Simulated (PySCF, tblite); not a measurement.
# C₂H₇ClF₂Ga₂: geometry, infrared bands and NMR shifts

Wanted: the infrared bands and NMR shifts of C₂H₇ClF₂Ga₂ (`[CH3][Ga@H-]1[F+][Ga@@H-]([CH2]Cl)[F+]1`), by calculation.

Programs: tblite 0.8.0 and PySCF 2.14.0, with density-fitted response routines of our own. Each step states its level of theory. These are calculated values for one molecule in the gas phase, unless marked as measured. Atoms are numbered from 0 throughout.

### 1 The starting structure

14 atoms, charge 0, multiplicity 1; geometry from: force field or distance geometry start.

Bonds of the start (Å): C0–Ga1 1.96, Ga1–F2 1.83, F2–Ga3 1.81, Ga3–C4 1.96, C4–Cl5 1.79, Ga3–F6 1.80, F6–Ga1 1.80, C0–H7 1.11, C0–H8 1.12, C0–H9 1.10, Ga1–H10 1.60, Ga3–H11 1.61, C4–H12 1.10, C4–H13 1.11.

### 2 Relaxing the molecule with GFN2-xTB

What the job is given:

```
{"job": {"kind": "relax", "xc": "GFN2-xTB", "basis": "xTB"}, "charge": 0, "multiplicity": 1}
C     -2.996200    -0.425900     0.328900
Ga    -1.241800     0.441800     0.406500
F     -0.019900    -0.332000     1.520500
Ga     1.171700     0.376500     0.357900
C      2.893500    -0.560300     0.225800
Cl     4.187000     0.651400    -0.014200
F     -0.068700    -0.014500    -0.886900
H     -3.392400    -0.392200    -0.712200
H     -3.687500     0.106600     1.033700
H     -3.017200    -1.479700     0.643200
H     -1.212600     2.026100     0.608000
H      1.231500     1.977400     0.514100
H      3.162800    -1.114300     1.141800
H      2.989200    -1.261400    -0.629100
```

On the command line:

```sh
$ OMP_NUM_THREADS=1 python probes_run.py task.json out
```

One launch serves the whole session: the jobs run in the order shown.

Standard output:

```text
step      E/eV     max force
  0    -662.68045    3.654
  1    -663.08319    2.428
  2    -663.43392    0.712
  3    -663.49878    0.586
  4    -663.55870    0.557
  5    -663.61532    0.496
  6    -663.66674    0.516
  7    -663.71484    0.445
  8    -663.75532    0.506
  9    -663.78481    0.528
 10    -663.81384    0.520
 11    -663.83815    0.367
 12    -663.85184    0.334
 13    -663.86256    0.324
 14    -663.87398    0.291
 15    -663.88519    0.276
 16    -663.89468    0.236
 17    -663.90088    0.189
 18    -663.90599    0.169
 19    -663.91232    0.229
 20    -663.92009    0.256
 21    -663.92723    0.202
 22    -663.93135    0.142
 23    -663.93342    0.105
 24    -663.93513    0.109
 25    -663.93733    0.165
 26    -663.94008    0.174
 27    -663.94265    0.130
 28    -663.94470    0.093
 29    -663.94641    0.108
 30    -663.94827    0.145
 31    -663.95066    0.145
 32    -663.95296    0.118
 33    -663.95458    0.112
 34    -663.95585    0.118
 35    -663.95761    0.156
 36    -663.96064    0.205
 37    -663.96509    0.205
 38    -663.96985    0.170
 39    -663.97337    0.128
 40    -663.97573    0.128
 41    -663.97861    0.150
 42    -663.98353    0.285
 43    -663.99154    0.410
 44    -664.00200    0.438
 45    -664.01226    0.305
 46    -664.01902    0.162
 47    -664.02162    0.219
 48    -664.02465    0.274
 49    -664.02868    0.192
 50    -664.04154    0.246
 51    -664.04870    0.233
 52    -664.06080    0.221
 53    -664.06839    0.168
 54    -664.07373    0.209
 55    -664.07956    0.138
 56    -664.08374    0.126
 57    -664.08791    0.134
 58    -664.09005    0.109
 59    -664.09267    0.094
 60    -664.09427    0.088
 61    -664.09545    0.077
 62    -664.09640    0.074
 63    -664.09721    0.067
 64    -664.09795    0.059
 65    -664.09869    0.055
 66    -664.09932    0.066
 67    -664.10006    0.059
 68    -664.10065    0.070
 69    -664.10136    0.070
 70    -664.10208    0.062
 71    -664.10268    0.038
 72    -664.10301    0.041
 73    -664.10320    0.040
 74    -664.10339    0.036
 75    -664.10375    0.042
 76    -664.10422    0.053
 77    -664.10464    0.049
 78    -664.10495    0.054
 79    -664.10519    0.055
 80    -664.10546    0.051
 81    -664.10583    0.059
 82    -664.10628    0.062
 83    -664.10675    0.049
 84    -664.10723    0.060
 85    -664.10777    0.065
 86    -664.10852    0.088
 87    -664.10972    0.118
 88    -664.11167    0.181
 89    -664.11467    0.288
 90    -664.11878    0.289
 91    -664.11894    0.393
 92    -664.12274    0.245
 93    -664.12780    0.110
 94    -664.12920    0.108
 95    -664.13091    0.132
 96    -664.13215    0.089
 97    -664.13368    0.081
 98    -664.13642    0.084
 99    -664.13803    0.090
100    -664.13882    0.118
101    -664.13976    0.070
102    -664.14023    0.065
103    -664.14105    0.053
104    -664.14177    0.059
105    -664.14318    0.084
106    -664.14439    0.079
107    -664.14548    0.066
108    -664.14620    0.053
109    -664.14674    0.044
110    -664.14716    0.048
111    -664.14751    0.046
112    -664.14780    0.048
113    -664.14806    0.036
114    -664.14826    0.043
115    -664.14843    0.043
116    -664.14862    0.036
117    -664.14883    0.036
118    -664.14901    0.025
119    -664.14910    0.028
120    -664.14915    0.020
121    -664.14919    0.013
122    -664.14923    0.014
123    -664.14926    0.012
124    -664.14928    0.011
125    -664.14930    0.011
126    -664.14932    0.013
127    -664.14935    0.013
128    -664.14937    0.010
```

Step by step: (not every step is listed)

```csv
step,energy from step 0 (eV),largest force (eV/Å)
0,0.0000,3.6541
1,-0.4027,2.4278
2,-0.7535,0.7122
3,-0.8183,0.5855
4,-0.8783,0.5574
5,-0.9349,0.4961
6,-0.9863,0.5160
7,-1.0344,0.4452
8,-1.0749,0.5059
19,-1.2319,0.2286
30,-1.2678,0.1448
41,-1.2982,0.1502
52,-1.3804,0.2208
63,-1.4168,0.0672
74,-1.4229,0.0359
85,-1.4273,0.0653
96,-1.4517,0.0894
107,-1.4650,0.0659
118,-1.4686,0.0253
123,-1.4688,0.0124
124,-1.4688,0.0109
125,-1.4689,0.0107
126,-1.4689,0.0127
127,-1.4689,0.0129
128,-1.4689,0.0099
```

Distances of close pairs at the start and the end, largest changes first:

```csv
bond,before (Å),after (Å),change (Å)
Ga1–Ga3,2.415,3.178,+0.763
Ga3–Cl5,3.051,2.526,-0.524
Ga1–F6,1.805,2.056,+0.251
F2–Ga3,1.809,2.019,+0.210
Ga1–F2,1.826,2.019,+0.194
Ga3–F6,1.800,1.970,+0.169
Ga3–H11,1.610,1.512,-0.097
Ga1–H10,1.597,1.538,-0.059
```

The next job starts from the end point, and lists it.

### 3 Vibrational analysis with GFN2-xTB

What the job is given:

```
{"job": {"kind": "ir", "xc": "GFN2-xTB", "basis": "xTB"}, "charge": 0, "multiplicity": 1}
C     -2.419560    -0.801590     0.135419
Ga    -1.635403     1.029235     0.417472
F     -0.168719     0.857882     1.794737
Ga     1.526116     0.867416     0.697458
C      2.257774    -0.973800     0.423016
Cl     3.113488    -0.175669    -0.968295
F      0.114788     1.073003    -0.661026
H     -2.719595    -0.942762    -0.904331
H     -3.283505    -0.986186     0.775349
H     -1.640608    -1.529655     0.377536
H     -1.927692     2.536785     0.504843
H      2.147538     2.229438     0.911112
H      3.022266    -1.441975     1.038798
H      1.612434    -1.742596    -0.004202
```

Standard output:

```text
mode    cm-1     km/mol
  1      29.0      0.73
  2      44.2      0.67
  3      54.8      1.45
  4      60.3      0.65
  5     100.7      1.51
  6     110.7      1.05
  7     118.5      3.41
  8     151.6     23.25
  9     160.3     10.62
 10     181.2      2.32
 11     250.7    103.46
 12     282.7    342.83
 13     310.9     12.10
 14     421.6     37.15
 15     431.3     93.62
 16     490.4    107.91
 17     513.7     37.59
 18     520.3     71.80
 19     527.5     15.39
 20     566.8    104.75
 21     656.4     12.28
 22     664.9     95.46
 23     676.8    111.90
 24    1006.8      3.78
 25    1069.9      1.66
 26    1248.3      6.53
 27    1384.8      4.62
 28    1416.2      1.88
 29    1425.7      1.58
 30    1728.9    365.05
 31    1860.0    201.89
 32    2939.6      9.40
 33    2945.4      2.09
 34    2964.6      8.64
 35    2970.1     15.79
 36    2983.2      3.59
```

The strongest bands and the atoms that carry them (share of the mass-weighted mode):

```csv
cm⁻¹,km/mol,atoms
251,103.5,"F6 38 %, F2 37 %, Ga3 15 %"
283,342.8,"F2 40 %, F6 38 %, Ga1 11 %"
490,107.9,"H11 62 %, C4 10 %"
567,104.8,"H13 37 %, H12 28 %, C4 18 %, H11 14 %"
665,95.5,"H7 42 %, H8 33 %, C0 16 %"
677,111.9,"H9 48 %, H8 19 %, C0 16 %, H7 12 %"
1729,365.1,H10 98 %
1860,201.9,H11 98 %
```

### 4 Nuclear shieldings: PBE0/pcSseg-1

Settings changed since step 3:

```diff
@@ -1,2 +1,2 @@
-{"job": {"kind": "ir", "xc": "GFN2-xTB", "basis": "xTB"}, "charge": 0, "multiplicity": 1}
+{"job": {"kind": "nmr", "xc": "PBE0", "basis": "pcSseg-1"}, "charge": 0, "multiplicity": 1}
 C     -2.419560    -0.801590     0.135419
```

Method: GIAO PBE0/pcSseg-1 NMR shielding, non-relativistic, gas phase.

Standard output:

```text
coarse grid: 59416 points
cycle   1  E = -4588.5022565820  dE = -8.854e-01  |g| = 1.565e+00  |ddm| = 3.490e+00
cycle   2  E = -4588.1997178411  dE =  3.025e-01  |g| = 2.141e+00  |ddm| = 1.786e+00
cycle   3  E = -4588.7333287703  dE = -5.336e-01  |g| = 2.547e-01  |ddm| = 1.170e+00
cycle   4  E = -4588.7418046207  dE = -8.476e-03  |g| = 9.003e-02  |ddm| = 1.775e-01
cycle   5  E = -4588.7427871003  dE = -9.825e-04  |g| = 8.304e-03  |ddm| = 5.455e-02
cycle   6  E = -4588.7428009911  dE = -1.389e-05  |g| = 3.887e-03  |ddm| = 1.089e-02
cycle   7  E = -4588.7428042730  dE = -3.282e-06  |g| = 8.596e-04  |ddm| = 3.397e-03
final grid: 121560 points
cycle   8  E = -4588.7428580344  dE = -3.034e-07  |g| = 1.103e-03  |ddm| = 2.216e-03
cycle   9  E = -4588.7428577208  dE =  3.136e-07  |g| = 1.607e-03  |ddm| = 1.958e-03
cycle  10  E = -4588.7428583166  dE = -5.959e-07  |g| = 1.043e-04  |ddm| = 1.191e-03
cycle  11  E = -4588.7428583184  dE = -1.802e-09  |g| = 3.218e-05  |ddm| = 8.585e-05
cycle  12  E = -4588.7428583186  dE = -1.455e-10  |g| = 9.189e-06  |ddm| = 2.311e-05
converged SCF energy = -4588.7428583186

GIAO shielding tensors (ppm)
atom      isotropic    diamagn.    paramagn.     s11        s22        s33       span
  0 C      187.232     255.191     -67.959    180.680    183.354    197.663     16.983
  1 Ga    1470.706    2636.569   -1165.862   1148.868   1249.064   2014.188    865.320
  2 F      323.800     478.786    -154.986    218.659    347.857    404.883    186.223
  3 Ga    1612.308    2635.543   -1023.235   1313.621   1607.737   1915.565    601.944
  4 C      156.360     254.930     -98.569    128.770    151.775    188.536     59.766
  5 Cl     981.220    1146.493    -165.274    853.279   1040.101   1050.279    197.000
  6 F      350.827     477.860    -127.033    234.957    387.473    430.052    195.095
  7 H       31.144      30.301       0.843     26.449     27.871     39.112     12.664
  8 H       31.205      27.952       3.253     26.306     27.505     39.805     13.500
  9 H       31.097      33.922      -2.825     25.287     30.735     37.269     11.981
 10 H       26.055      27.377      -1.322     19.123     20.673     38.368     19.245
 11 H       26.795      27.552      -0.757     19.440     21.646     39.299     19.859
 12 H       28.495      29.341      -0.846     22.704     26.463     36.318     13.614
 13 H       28.540      32.522      -3.983     24.699     25.884     35.036     10.336
```

Run time: 94 s. Hardware: 1 thread of Arm Neoverse N1, shared host; peak memory 0.96 GiB.

Shifts follow as δ = σ(reference) − σ, with reference shieldings (ppm) from runs at the same level and on the same kind of geometry: 1H TMS 31.72, 13C TMS 186.9, 19F CFCl3 170.9, 35Cl HCl 950. The references are single molecules in the gas phase, so shifts against H2O, NH3, PH3, H3PO4 or CFCl3 are not on the usual liquid scales and can be off by tens of ppm. Atoms listed in one row are averaged.

```csv
atoms,environment,σ (ppm),δ (ppm)
C4,sp3 CH2 bonded to Cl and Ga,156.4,30.6
C0,methyl carbon bonded to Ga,187.2,-0.3
H10,"hydrogen on a Ga bonded to C, 2 F, in a 4-membered ring",26.05,5.66
H11,,26.80,4.92
"H12, H13",hydrogen on an sp3 CH2 bonded to Cl and Ga,28.52,3.20
"H7, H8, H9",hydrogen on a methyl carbon bonded to Ga,31.15,0.57
Ga1,"Ga bonded to C, 2 F, H, in a 4-membered ring",1471,–
Ga3,,1612,–
"F2, F6","fluorine bonded to 2 Ga, in a 4-membered ring",337.3,-166.4
Cl5,,981,-31
```

The run also stored atomic charges by several schemes (e):

```csv
atoms,Mulliken,IAO,Hirshfeld,ESP fit
C0,-0.69,-0.71,-0.23,-0.74
Ga1,0.92,0.88,0.50,0.84
"F2, F6",-0.57,-0.50,-0.26,-0.39
Ga3,1.01,0.85,0.42,0.69
C4,-0.56,-0.54,-0.15,-0.50
Cl5,-0.16,-0.03,-0.03,-0.11
```

Mayer bond orders: C0–Ga1 0.91, Ga1–F2 0.37, F2–Ga3 0.36, Ga3–C4 0.71, C4–Cl5 0.88, Ga3–F6 0.40, F6–Ga1 0.34.

Orbitals, density, ELF and potential are computed afterwards from the orbital file.

Frontier orbitals at PBE0/pcSseg-1, with the share of their density that lies nearest to each atom:

```csv
orbital,energy (eV),lies on
HOMO,-8.00,Cl5 42 %; C4 29 %; Ga3 12 %
LUMO,-0.30,Ga1 30 %; F2 13 %; H10 13 %
```

ELF in a plane through or near 7 of the atoms.

Ten even steps from ' ' (0.00) to '@' (1.00):
```
                                                        
                                                        
                                  ::==::                
            ::##@@@@##::      ::@@@@@@@@%%--            
          ::@@@@@@@@@@##      ==@@@@@@@@@@%%..          
          --@@@@@@@@@@##      ::@@@@@@@@@@%%::          
            **@@@@@@++::        ::::==####==            
              --::--**--  ..    --****..--..            
              ....++**++  ..    ====**::--..            
      ..::::....::..::....      ....::++**::..          
      ..::::::==**%%##==        ::**%%****++==..        
            --==::::##++..    ..++##++##--####==        
            --++==%%@@%%==    ++@@@@@@==++**++::        
            ::--##@@@@@@##    **@@@@@@++--::..          
                --@@@@@@++      **##++..                
                  --**--          ..                    
                                                        
                                                        
                                                        
                                                        
```
The map spans 11.7 Å across and 10.3 Å up, centred on the molecule. Atoms in the plane (x, y in Å): C0 (2.4, -0.8), Ga1 (1.6, 1.0), Ga3 (-1.5, 0.9), C4 (-2.3, -0.9), H10 (1.9, 2.5), H11 (-2.2, 2.3), H13 (-1.6, -1.8).

log10 of the density (e/Å³) in the same plane.

Ten even steps from ' ' (-4.0) to '@' (2.3):
```
                                                        
                ....            ..........              
            ....::::......  ....::::::::::..            
          ..::--------::::..::::--====----::..          
        ..::--====++==----::::--==++++++==--::..        
      ....::--==++**++==------==++****++==--::..        
      ..::--==++++**++++========++****++==--::....      
      ..::--====++**##**++++++++**%%%%**==--::::..      
    ..::----====++##@@##++++++++##@@%%**++==--::..      
    ::----====++++******++======++****++++==--::::      
  ..::--====++++****++++==----====++******++==--::..    
  ..::----==++**##****++==------==++**%%****++==::..    
    ..::--==++********++==--::==++********++==--::..    
      ::::--==++++****++==::::--==++++++++==----::..    
      ....::----========--::..::--====------::::..      
        ....::::--------::......::::::::::::....        
              ..........          ........              
                                                        
                                                        
                                                        
```
The map spans 11.7 Å across and 10.3 Å up, centred on the molecule. Atoms in the plane (x, y in Å): C0 (2.4, -0.8), Ga1 (1.6, 1.0), Ga3 (-1.5, 0.9), C4 (-2.3, -0.9), H10 (1.9, 2.5), H11 (-2.2, 2.3), H13 (-1.6, -1.8).

On the surface of density 0.002 e/bohr³ the electrostatic potential runs from -1.16 V near F6 to 1.88 V near Ga1.

### 5 Results

| quantity | value |
| --- | --- |
| strongest single infrared mode (GFN2-xTB) | 1729 cm⁻¹, 365 km/mol |
| zero-point energy (GFN2-xTB) | 47.6 kcal/mol |
| 13C shifts against TMS (PBE0/pcSseg-1) | 30.6, -0.3 ppm |
| 1H shifts against TMS (PBE0/pcSseg-1, means over atoms taken as alike) | 5.66, 4.92, 3.20, 0.57 ppm |
| 19F shifts against CFCl3 (PBE0/pcSseg-1, means over atoms taken as alike) | -166.4 ppm |
| 35Cl shifts against HCl (PBE0/pcSseg-1) | -31 ppm |
| shieldings of Ga (PBE0/pcSseg-1) | Ga1 1470.7, Ga3 1612.3 ppm |
| surface potential, least and greatest | -1.16 V and 1.88 V |

In words: Relaxing lowered the energy by 1.469 eV in 128 steps; the close pair that moved most is Ga1–Ga3, from 2.415 to 3.178 Å. All 36 modes are real, so the xTB geometry is a minimum. The strongest single mode, at 1729 cm⁻¹, moves mainly H10. Unscaled tight-binding wavenumbers are off by several per cent, some by more. Its intensities can rank the bands wrongly. C4 (sp3 CH2 bonded to Cl and Ga) lies farthest downfield among carbon, at 30.6 ppm; pulled downfield by the heteroatom. At PBE0/pcSseg-1: The largest span, 865 ppm, is at Ga1, where the paramagnetic term is -1166 ppm. Spin-orbit coupling is left out, which matters for shieldings and couplings at and beside the heavy atoms.
